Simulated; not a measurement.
# YMg7: the cost of one run

Method: DFT PBE, scalar-relativistic, plane waves, PAW.

### Step 1. Starting point

The structure is hexagonal, space group P-6m2 (No. 187). The conventional cell has a = 6.586 Å, b = 6.586 Å, c = 5.154 Å, α = 90.00°, β = 90.00°, γ = 120.00°. Y (site symmetry -6m2) is surrounded by 12 Mg at 3.22 to 3.29 Å. Around Mg (site symmetry mm2) lie 10 Mg at 3.18 to 3.38 Å and 2 Y at 3.29 Å. Mg (site symmetry mm2) is surrounded by 10 Mg at 3.18 to 3.35 Å and 2 Y at 3.22 Å. Mg (site symmetry -6m2) is surrounded by 12 Mg at 3.23 to 3.29 Å.

Coordinates:

```cif
data_structure
_symmetry_space_group_name_H-M 'P 1'
_symmetry_Int_Tables_number 1
_cell_length_a 6.5861
_cell_length_b 6.5861
_cell_length_c 5.1544
_cell_angle_alpha 90.000
_cell_angle_beta 90.000
_cell_angle_gamma 120.000
_cell_volume 193.63
loop_
_atom_site_label
_atom_site_type_symbol
_atom_site_fract_x
_atom_site_fract_y
_atom_site_fract_z
_atom_site_occupancy
Y1 Y 0.00000 0.00000 0.00000 1
Mg1 Mg 0.00841 0.50421 0.00000 1
Mg2 Mg 0.49579 0.99159 0.00000 1
Mg3 Mg 0.49579 0.50421 0.00000 1
Mg4 Mg 0.16971 0.83029 0.50000 1
Mg5 Mg 0.16971 0.33942 0.50000 1
Mg6 Mg 0.66058 0.83029 0.50000 1
Mg7 Mg 0.66667 0.33333 0.50000 1
```

This is candidate A: structure listed in a database for this formula (P-6m2, No. 187).

(A quick probe on a coarse mesh, which set the mesh and smearing, is not shown.)

### Step 3. The relaxation (candidate A)

Input file input.yaml:

```yaml
crystal:
  lattice:
    - [6.5860638596, 0.0, 0.0]
    - [-3.2930319298, 5.7036986133, 0.0]
    - [0.0, 0.0, 5.15444305]
  atoms:
    - { symbol: "Y", position: [0.0, 0.0, 0.0] }
    - { symbol: Mg, position: [0.00841325, 0.50420662, 0.0] }
    - { symbol: Mg, position: [0.49579338, 0.99158675, 0.0] }
    - { symbol: Mg, position: [0.49579338, 0.50420662, 0.0] }
    - { symbol: Mg, position: [0.16970764, 0.83029236, 0.5] }
    - { symbol: Mg, position: [0.16970764, 0.33941528, 0.5] }
    - { symbol: Mg, position: [0.66058472, 0.83029236, 0.5] }
    - { symbol: Mg, position: [0.66666667, 0.33333333, 0.5] }
basis:
  ecutwfc: 420
kpoints:
  mp_grid: { grid: [6, 6, 8] }
hamiltonian:
  xc: pbe
scf:
  occupations: { method: gaussian, width: 0.1 }
output:
  forces: true
  stress: true
  eigenvalues: true
relax:
  adjacent_minimum: "off"
  f_tol: 0.01
  max_steps: 80
  cell: { stress_tol: 0.05 }
```

Started as:

```bash
$ dft run input.yaml --threads 1 --pin off --max-ram 2560MiB --backend cpu --events-out ev --progress --plain --runs-dir out
```

**Question.** How long does this run take on 1 thread of Intel Xeon Platinum 8375C at 2.90GHz (Ice Lake), shared host, and how much memory does it need?

About 53 s, with a peak of 0.59 GiB.
